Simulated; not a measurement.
# SbPd2: one candidate structure, part 3 of 3

Aim: relax SbPd2 from this start, cadmium chloride type (R-3m, No. 166), and see where it ends.

DFT PBE, scalar-relativistic, plane waves, PAW. Earlier steps stand in the parts before.

## 4. Relaxing cell and atoms

Contents of input.yaml:

```yaml
crystal:
  lattice:
    - [0.0, 3.1060299456, 3.1060299456]
    - [3.1060299456, 0.0, 3.1060299456]
    - [3.1060299456, 3.1060299456, 0.0]
  atoms:
    - { symbol: Sb, position: [0.0, 0.0, 0.0] }
    - { symbol: Pd, position: [0.25, 0.25, 0.25] }
    - { symbol: Pd, position: [0.75, 0.75, 0.75] }
basis:
  ecutwfc: 420
kpoints:
  mp_grid: { grid: [14, 14, 14] }
hamiltonian:
  xc: pbe
scf:
  occupations: { method: gaussian, width: 0.1 }
output:
  forces: true
  stress: true
  eigenvalues: true
relax:
  adjacent_minimum: "off"
  f_tol: 0.01
  max_steps: 80
  cell: { stress_tol: 0.05 }
```

Launch:

```
$ dft run input.yaml --threads 1 --pin off --max-ram 2560MiB --backend cpu --events-out ev --progress --plain --runs-dir out
```

What it wrote:

```text
Warning: RAYON_NUM_THREADS=1 ignored (pool sized by the plan → 1); use --threads N
Engine: dft, x86_64-unknown-linux-gnu
Pseudopotentials: kind: paw
Pseudopotential: Sb, paw, valence charge 15, recommended cutoff 420 eV (normal), Sb.paw
Pseudopotential: Pd, paw, valence charge 18, recommended cutoff 420 eV (normal), Pd.paw
Functional definition: PBE
  parameter kappa = 0.804
  parameter beta = 0.06672455060314922
  exchange = pbe_x(kappa = kappa, mu = beta*pi^2/3)
  correlation = pbe_c(beta = beta)
Crystal: 3 atoms, lattice volume = 59.930 Å³
Basis set: ecut = 420 eV, 1211 PW (Γ), exchange–correlation on 60×60×60 points (8 copies of the dense FFT grid, shifted against one another)
Bands: 31, of which v1, the nominal top of the filled ones, is band 26 counted from 1 (25 counted from 0)
Symmetry: 48 space group operations
Space group: Fm-3m (ITA 225), of the structure as read, at distance tolerance 3.9e-5 Å
k-points: 104 of 2744
Non-local potential: Sb, projectors of the file, l = 0: 2, l = 1: 2, l = 2: 2, l = 3: 2
Non-local potential: Pd, projectors of the file, l = 0: 2, l = 1: 2, l = 2: 2, l = 3: 1
PAW form: soft (Blöchl's): semilocal exchange-correlation on the pseudo side does not see the compensation charge
PAW one-centre angular grid: Sb, 590 points (default); XC on 64 Gauss nodes
PAW one-centre angular grid: Pd, 590 points (default); XC on 64 Gauss nodes
Initial density: superposition of atomic densities (neutral atoms: chi_scale 0, normalization atom), corrected by the library's trained network
Initial wavefunctions: pseudopotential atomic-orbital guess
Functional: x = pbe(κ = 0.804, μ = 0.2195149727645171), c = pbe(β = 0.06672455060314922)
SCF iter   1: F=—  HF=-20431.205369 eV  |F-HF|=—  |Δ(HF+E_count)|=         —  Δρ=3.02e-3  dr2=5.32e-3  ethr=1.77e-3  ⟨swp⟩=5.8  Hψ=13414  notcnv=0
preconditioner: auto → LDOS  [metal: Δε(μ)=0.006 eV  Ē_g=8.398 eV  σ=0.100 eV  W_gap=0.03  n_scr=14 (ndim 8)  ℏωp=24.0 eV  f_vac=0.046  D(μ)=2.26/eV (n_scr^D=14)  β→1.0]
SCF iter   2: F=—  HF=-20431.205165 eV  |F-HF|=—  |Δ(HF+E_count)|=   2.04e-4  Δρ=1.19e-3  dr2=5.84e-4  ethr=1.04e-5  ⟨swp⟩=2.1  Hψ=5460  notcnv=0
SCF iter   3: F=—  HF=-20431.205079 eV  |F-HF|=—  |Δ(HF+E_count)|=   8.51e-5  Δρ=5.98e-4  dr2=2.10e-4  ethr=1.14e-6  ⟨swp⟩=2.1  Hψ=5708  notcnv=0
SCF iter   4: F=—  HF=-20431.205034 eV  |F-HF|=—  |Δ(HF+E_count)|=   4.54e-5  Δρ=2.33e-4  dr2=3.36e-5  ethr=4.12e-7  ⟨swp⟩=2.6  Hψ=4125  notcnv=0
SCF iter   5: F=—  HF=-20431.205034 eV  |F-HF|=—  |Δ(HF+E_count)|=   4.55e-7  Δρ=4.33e-5  dr2=1.10e-6  ethr=6.60e-8  ⟨swp⟩=2.0  Hψ=4027  notcnv=0
SCF iter   6: F=-20431.205033 eV  HF=-20431.205033 eV  |F-HF|=5.25e-9  |Δ(HF+E_count)|=   2.08e-7  Δρ=4.69e-6  dr2=8.71e-9  ethr=1.96e-10  ⟨swp⟩=5.8  Hψ=14645  notcnv=0
SCF 1 converged in 6 iterations: F = -20431.205033 eV  dr2 = 8.71e-9
relax step   1: F+E_penalty+E_count = -20431.20503332 eV  Δ(F+E_penalty+E_count) = +0.000e0 eV  max|allowed force component| = 5.782e-19 eV/Å  Δτ_max = 0.0000 Å  P = +0.144 GPa  Ω = 59.930 Å³  (6 SCF iters, dr2 threshold 1.00e-7 eV, accepted)
Crystal: 3 atoms, lattice volume = 60.083 Å³
Initial density: handed on by an earlier stage of this run
Initial wavefunctions: those handed on with the density
iter 1 solved again at ethr=1.52e-7 eV; its pass at ethr=3.10e-3 eV (dr2=7.74e-5 eV) is discarded
SCF iter   1: F=—  HF=-20431.204993 eV  |F-HF|=—  |Δ(HF+E_count)|=         —  Δρ=3.23e-4  dr2=9.78e-5  ethr=1.52e-7  ⟨swp⟩=2.1  Hψ=14592  notcnv=0
preconditioner: auto → LDOS  [metal: Δε(μ)=0.001 eV  Ē_g=8.398 eV  σ=0.100 eV  W_gap=0.01  n_scr=14 (ndim 8)  ℏωp=24.0 eV  f_vac=0.045  D(μ)=2.25/eV (n_scr^D=14)  β→1.0]
SCF iter   2: F=—  HF=-20431.204981 eV  |F-HF|=—  |Δ(HF+E_count)|=   1.22e-5  Δρ=1.67e-4  dr2=1.16e-5  ethr=1.52e-7  ⟨swp⟩=2.0  Hψ=4414  notcnv=0
SCF iter   3: F=—  HF=-20431.204973 eV  |F-HF|=—  |Δ(HF+E_count)|=   7.59e-6  Δρ=7.58e-5  dr2=3.46e-6  ethr=2.28e-8  ⟨swp⟩=2.0  Hψ=5877  notcnv=0
SCF iter   4: F=—  HF=-20431.204972 eV  |F-HF|=—  |Δ(HF+E_count)|=   7.34e-7  Δρ=2.40e-5  dr2=4.04e-7  ethr=6.78e-9  ⟨swp⟩=2.2  Hψ=3929  notcnv=0
SCF iter   5: F=-20431.204972 eV  HF=-20431.204972 eV  |F-HF|=8.46e-9  |Δ(HF+E_count)|=   8.67e-8  Δρ=3.83e-6  dr2=9.31e-9  ethr=1.01e-10  ⟨swp⟩=3.4  Hψ=11952  notcnv=0
SCF 2 converged in 5 iterations: F = -20431.204972 eV  dr2 = 9.31e-9
relax step   2: F+E_penalty+E_count = -20431.20497222 eV  Δ(F+E_penalty+E_count) = +6.109e-5 eV  max|allowed force component| = 1.581e-17 eV/Å  Δτ_max = 0.0000 Å  P = -0.142 GPa  Ω = 60.083 Å³  energy of the carried Pulay correction = -6.143e-5 eV  (5 SCF iters, dr2 threshold 5.16e-8 eV, accepted)
Crystal: 3 atoms, lattice volume = 60.007 Å³
iter 1 solved again at ethr=3.72e-8 eV; its pass at ethr=3.10e-3 eV (dr2=1.90e-5 eV) is discarded
SCF iter   1: F=—  HF=-20431.205040 eV  |F-HF|=—  |Δ(HF+E_count)|=         —  Δρ=1.59e-4  dr2=2.36e-5  ethr=3.72e-8  ⟨swp⟩=2.1  Hψ=14593  notcnv=0
preconditioner: auto → LDOS  [metal: Δε(μ)=0.002 eV  Ē_g=8.403 eV  σ=0.100 eV  W_gap=0.01  n_scr=14 (ndim 8)  ℏωp=24.0 eV  f_vac=0.045  D(μ)=2.25/eV (n_scr^D=14)  β→1.0]
SCF iter   2: F=—  HF=-20431.205037 eV  |F-HF|=—  |Δ(HF+E_count)|=   2.89e-6  Δρ=8.18e-5  dr2=2.78e-6  ethr=3.72e-8  ⟨swp⟩=2.0  Hψ=4413  notcnv=0
SCF iter   3: F=—  HF=-20431.205037 eV  |F-HF|=—  |Δ(HF+E_count)|=   3.80e-7  Δρ=3.72e-5  dr2=8.33e-7  ethr=5.45e-9  ⟨swp⟩=2.0  Hψ=5877  notcnv=0
SCF iter   4: F=—  HF=-20431.205037 eV  |F-HF|=—  |Δ(HF+E_count)|=   1.77e-7  Δρ=1.18e-5  dr2=9.78e-8  ethr=1.63e-9  ⟨swp⟩=2.2  Hψ=3932  notcnv=0
SCF iter   5: F=-20431.205037 eV  HF=-20431.205037 eV  |F-HF|=2.07e-9  |Δ(HF+E_count)|=   2.11e-8  Δρ=1.89e-6  dr2=2.28e-9  ethr=9.91e-11  ⟨swp⟩=4.1  Hψ=10226  notcnv=0
SCF 3 converged in 5 iterations: F = -20431.205037 eV  dr2 = 2.28e-9
relax step   3: F+E_penalty+E_count = -20431.20503658 eV  Δ(F+E_penalty+E_count) = -6.436e-5 eV  max|allowed force component| = 6.168e-18 eV/Å  Δτ_max = 0.0000 Å  P = -0.000 GPa  Ω = 60.007 Å³  energy of the carried Pulay correction = -3.086e-5 eV  (5 SCF iters, dr2 threshold 5.05e-8 eV, accepted)
Initial wavefunctions: pseudopotential atomic-orbital guess (no wavefunctions were taken with the density)
iter 1 solved again at ethr=1.99e-8 eV; its pass at ethr=3.10e-3 eV (dr2=1.02e-5 eV) is discarded
SCF iter   1: F=—  HF=-20431.205069 eV  |F-HF|=—  |Δ(HF+E_count)|=         —  Δρ=3.83e-6  dr2=4.26e-9  ethr=1.99e-8  ⟨swp⟩=4.3  Hψ=23085  notcnv=0
preconditioner: auto → LDOS  [metal: Δε(μ)=0.002 eV  Ē_g=8.405 eV  σ=0.100 eV  W_gap=0.01  n_scr=14 (ndim 8)  ℏωp=24.0 eV  f_vac=0.045  D(μ)=2.25/eV (n_scr^D=14)  β→1.0]
SCF iter   2: F=—  HF=-20431.205070 eV  |F-HF|=—  |Δ(HF+E_count)|=   1.38e-6  Δρ=2.69e-6  dr2=3.40e-9  ethr=8.35e-12  ⟨swp⟩=2.6  Hψ=6143  notcnv=0
SCF iter   3: F=-20431.205070 eV  HF=-20431.205070 eV  |F-HF|=1.46e-11  |Δ(HF+E_count)|=   1.03e-9  Δρ=3.00e-7  dr2=2.82e-11  ethr=1.00e-12  ⟨swp⟩=6.1  Hψ=19621  notcnv=0
SCF 4 converged in 3 iterations: F = -20431.205070 eV  dr2 = 2.82e-11
relax step   4: F+E_penalty+E_count = -20431.20507033 eV  Δ(F+E_penalty+E_count) = -3.374e-5 eV  max|allowed force component| = 5.975e-18 eV/Å  Δτ_max = 0.0000 Å  P = -0.001 GPa  Ω = 60.007 Å³  stress off target by 1.18e-3 GPa  SCF on the basis re-selected at this cell (its energy is not comparable with the rows above)  (3 SCF iters)
basis re-selected at this cell: Δ(F+E_penalty+E_count) = -3.374e-5 eV, ΔP = -0.001 GPa vs the last step (what re-selecting the basis moved, of the pressure what is left beyond the Pulay correction that the steps carried, after the strain that the cell walked since its last selection, with what the two solves' SCF thresholds leave and, on support functions, any second-order correction that the steps lacked; it is no measure of the basis error at this ecutwfc). This SCF's stress stands 1.18e-3 GPa from its target on what of the cell is left free (relax.cell.stress_tol is 5.00e-2 GPa) and its largest allowed force component is 5.98e-18 eV/Å (relax.f_tol is 1.00e-2 eV/Å): within both
SCF converged after 3 iterations
Free energy (F): -20431.205070 eV
Harris-Foulkes:  -20431.205070 eV  (|F-HF|=1.46e-11)
Internal energy: -20431.193812 eV  (E = F + TS)
E sigma→0 (E₀):  -20431.199441 eV
Entropy (-TS):   -0.011258 eV (-3.753 meV/atom)
Fermi energy:    14.776492 eV
--- Per-component energies (eV) ---
  E_band       = -570.885466
  E_kinetic    = 1237.630924
  E_local      = -5980.808041  (includes V_loc(G=0)·N_el)
  E_nonlocal   = 800.803073
  E_hartree    = 2526.322800
  E_xc         = -475.776772
  E_vxc        = -519.604764  (∫ρ·V_xc dr)
  E_paw        = -12080.851103  (= ΣΔE_a)
  E_vpaw       = -1161.553089  (= ΣTr[D̂ρ^β])
  E_aug_tail   = 0.000404  (compensation charges beyond the density's cutoff)
  E_ewald      = -6458.515098
  E_smearing   = -0.011258  (= −TS)
  E_closure    = -0.000000  (closes the sum)
  Σ components = -20431.205070   (vs F -20431.205070, Δ=0.00e0)
--- Forces (eV/Å), atoms counted from 1 ---
  atom   1  Sb     0.00000000    -0.00000000     0.00000000
  atom   2  Pd     0.00000000     0.00000000    -0.00000000
  atom   3  Pd    -0.00000000    -0.00000000     0.00000000
  max |Σ_I F_I| component: 1.45e-18 eV/Å
--- Stress (GPa, compression-positive) ---
       -0.001177       0.000000       0.000000
        0.000000      -0.001177       0.000000
        0.000000       0.000000      -0.001177
  P = ⅓ Tr σ = -0.0012 GPa (-0.012 kbar)
--- Band table (eV; the first three rows and the last of 104) ---
  k-point 0: bands = ["-69.7032", "-69.6933", "-35.4805", "-35.4805", "-35.4805", "-35.4326", "-35.4326", "-35.4326", "-14.4807", "-14.4807", "-14.4807", "-14.4540", "-14.4540", "3.4858", "9.6489", "9.6489", "9.6489", "10.6931", "10.6931", "12.7324", "12.7324", "12.7324", "13.5027", "13.5027", "16.8936", "18.1128", "18.1128", "18.1128", "19.2218", "19.2218", "19.2218"]
  k-point 1: bands = ["-69.7031", "-69.6934", "-35.4799", "-35.4799", "-35.4799", "-35.4333", "-35.4332", "-35.4332", "-14.4809", "-14.4807", "-14.4807", "-14.4540", "-14.4540", "3.5271", "9.6335", "9.6723", "9.6723", "10.7178", "10.7178", "12.6913", "12.7087", "12.7087", "13.4440", "13.4440", "16.7077", "17.8016", "17.9408", "17.9408", "19.4581", "19.4581", "19.4973"]
  k-point 2: bands = ["-69.7027", "-69.6938", "-35.4782", "-35.4782", "-35.4782", "-35.4353", "-35.4350", "-35.4350", "-14.4816", "-14.4807", "-14.4807", "-14.4538", "-14.4538", "3.6463", "9.5937", "9.7401", "9.7401", "10.7920", "10.7920", "12.5761", "12.6378", "12.6378", "13.2786", "13.2786", "15.9837", "17.5997", "17.6426", "17.6426", "19.9170", "19.9170", "19.9726"]
  k-point 103: bands = ["-69.6986", "-69.6978", "-35.4894", "-35.4875", "-35.4632", "-35.4505", "-35.4266", "-35.4251", "-14.4850", "-14.4834", "-14.4804", "-14.4533", "-14.4514", "4.8110", "9.4995", "9.9484", "10.7798", "11.2586", "11.3915", "12.0405", "12.1404", "12.1501", "12.3452", "12.5054", "12.8797", "14.1813", "14.1924", "20.5558", "20.6655", "21.8780", "21.9191"]
--- Relaxed structure (3 steps of the walk, 3 accepted, 1 SCFs on fresh bases) ---
  F+E_penalty+E_count = -20431.20507033 eV   max|allowed force component| = 5.975e-18 eV/Å   (the final SCF, on the basis selected at the relaxed cell)
  cell:  # Å, volume = 60.0068 Å³
    - [-1.044551266743596e-33, 3.10734991699666, 3.10734991699666]
    - [3.10734991699666, -2.2419636944740594e-33, 3.10734991699666]
    - [3.10734991699666, 3.10734991699666, 5.859677837829928e-34]
  atoms:
    - { symbol: Sb, position: [-1.503675487821662e-34, 1.1207120858330708e-34, 7.754008085524672e-35] }
    - { symbol: Pd, position: [0.25, 0.25, 0.25] }
    - { symbol: Pd, position: [0.75, 0.75, 0.75] }
```

Run time: 28 s. Hardware: 1 thread of Intel Xeon Platinum 8488C (Sapphire Rapids), shared host; peak memory 0.49 GiB.

The steps of the relaxation:

```
step  energy from step 1 (eV/cell)  largest force component (eV/Å)  pressure (GPa)  volume (Å³)
   1                        0.0000                          0.0000            0.14        59.93
   2                        0.0001                          0.0000           -0.14        60.08
   3                        0.0000                          0.0000            0.00        60.01
   4                        0.0000                          0.0000            0.00        60.01
```

Step 1 is the start. Step 4 repeats the geometry before it on a plane-wave basis chosen anew for that cell, so its energy need not be comparable with the rows above.

Lengths and angles in the start's conventional setting:

|  | before | after | change |
| --- | --- | --- | --- |
| a (Å) | 6.212 | 6.215 | 0.0 % |
| b (Å) | 6.212 | 6.215 | 0.0 % |
| c (Å) | 6.212 | 6.215 | 0.0 % |
| volume (Å³/atom) | 19.98 | 20.00 | +0.1 % |
| shortest distance (Å) | 2.690 | 2.691 | 0.0 % |
| space group (0.01 Å) | Fm-3m | Fm-3m | same |

Forces and stress were held to the start's 48 operations: a distortion of lower symmetry was not tested.

## 5. Results

This closing draws on all 3 parts. Changes of volume or cell count from the first structure of part 1.

Formation energies count from the elements, computed with the same settings in runs not shown here.

```
                          quantity                                                                      value
               cell (conventional)  a = 6.215 Å, b = 6.215 Å, c = 6.215 Å, α = 90.00°, β = 90.00°, γ = 90.00°
                       space group                                                            Fm-3m (No. 225)
                            volume                                                              20.00 Å³/atom
                   gap on the mesh                                                               none (metal)
formation energy from the elements                                                             -0.336 eV/atom
```

In words: The structure ended in another space group than at the start: R-3m to Fm-3m. With -0.34 eV/atom it lies under the elements, which doesn't yet make it stable against other compounds of them. Spin-orbit coupling is left out for Sb.
